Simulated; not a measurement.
# Ba7N4F4: the cost of one run

Method: DFT PBE, scalar-relativistic, plane waves, PAW.

3 further runs of the same task are left out: 3 set aside as unsound or not needed.

### 1 The structure to begin with

The structure is trigonal, space group R3m (No. 160). Conventional cell: a = 8.019 Å, b = 8.019 Å, c = 20.252 Å, α = 90.00°, β = 90.00°, γ = 120.00°. Ba (site symmetry m) is surrounded by 3 N at 2.76 Å and 3 F at 2.97 Å. Ba (site symmetry 3m) is surrounded by 3 N at 2.76 Å and 3 F at 2.97 Å. N (site symmetry 3m) has 6 Ba at 2.76 Å as nearest neighbours. N (site symmetry m) has 5 Ba at 2.76 Å as nearest neighbours. Around F (site symmetry 3m) lie 6 Ba at 2.97 Å. F (site symmetry m) is surrounded by 5 Ba at 2.97 Å.

The input asks for a charge of -2 e on the cell.

Structure file:

```cif
data_structure
_symmetry_space_group_name_H-M 'P 1'
_symmetry_Int_Tables_number 1
_cell_length_a 8.0193
_cell_length_b 8.0193
_cell_length_c 8.1860
_cell_angle_alpha 60.671
_cell_angle_beta 60.671
_cell_angle_gamma 60.000
_cell_volume 375.98
loop_
_atom_site_label
_atom_site_type_symbol
_atom_site_fract_x
_atom_site_fract_y
_atom_site_fract_z
_atom_site_occupancy
Ba1 Ba 0.75889 0.25889 0.72332 1
Ba2 Ba 0.25889 0.75889 0.72332 1
Ba3 Ba 0.25889 0.25889 0.72332 1
Ba4 Ba 0.24111 0.24111 0.27668 1
Ba5 Ba 0.24111 0.74111 0.27668 1
Ba6 Ba 0.74111 0.24111 0.27668 1
Ba7 Ba 0.74111 0.74111 0.27668 1
N1 N 0.50000 0.50000 0.50000 1
N2 N 0.50000 0.00000 0.50000 1
N3 N 0.00000 0.50000 0.50000 1
N4 N 0.00000 0.00000 0.50000 1
F1 F 0.00000 0.00000 0.00000 1
F2 F 0.00000 0.50000 0.00000 1
F3 F 0.50000 0.00000 0.00000 1
F4 F 0.50000 0.50000 0.00000 1
```

It goes back to an entry of the Materials Project, which need not be the stable form.

It is built from the cell relaxed beforehand with the same method (23.50 Å³/atom).

### 2 Setting up the jump

The supercell lacks one Ba atom, at fractional position (0.759, 0.759, 0.723), and holds 15 atoms and a charge of -2 e on a uniform background. Atom 5 (Ba), 3.80 Å away, is to jump into the empty site. The cell is fixed.

### 3 Relaxing around the vacancy

The input, input.yaml:

```yaml
crystal:
  lattice:
    - [4.0096590229, 6.9449331486, 0.0]
    - [8.0193180457, 0.0, 0.0]
    - [4.0096590229, 2.3149777162, -6.750828027]
  atoms:
    - { symbol: Ba, position: [0.7588936064, 0.2588936064, 0.7233191807] }
    - { symbol: Ba, position: [0.2588936064, 0.7588936064, 0.7233191807] }
    - { symbol: Ba, position: [0.2588936064, 0.2588936064, 0.7233191807] }
    - { symbol: Ba, position: [0.2411063936, 0.2411063936, 0.2766808193] }
    - { symbol: Ba, position: [0.2411063936, 0.7411063936, 0.2766808193] }
    - { symbol: Ba, position: [0.7411063936, 0.2411063936, 0.2766808193] }
    - { symbol: Ba, position: [0.7411063936, 0.7411063936, 0.2766808193] }
    - { symbol: "N", position: [0.5, 0.5, 0.5] }
    - { symbol: "N", position: [0.5, 0.0, 0.5] }
    - { symbol: "N", position: [0.0, 0.5, 0.5] }
    - { symbol: "N", position: [0.0, 0.0, 0.5] }
    - { symbol: F, position: [0.0, 0.0, 1.0] }
    - { symbol: F, position: [0.0, 0.5, 1.0] }
    - { symbol: F, position: [0.5, 0.0, 0.0] }
    - { symbol: F, position: [0.5, 0.5, 0.0] }
total_charge: -2
basis:
  ecutwfc: 420
kpoints:
  mp_grid: { grid: [3, 3, 4] }
hamiltonian:
  xc: pbe
scf:
  occupations: { method: gaussian, width: 0.05 }
output:
  forces: true
  stress: true
  eigenvalues: true
  write_density: true
  write_potential: true
  elf: true
  volumetric_format: npy
relax:
  adjacent_minimum: "off"
  f_tol: 0.02
  max_steps: 50
```

Launch:

```console
$ dft run input.yaml --threads 4 --pin off --max-ram 9216MiB --backend cpu --events-out ev --progress --plain --runs-dir out
```

Q: Estimate wall time and peak memory on 4 threads of Arm Neoverse V1, shared host.

About 1.7 min, with a peak of 1.1 GiB.
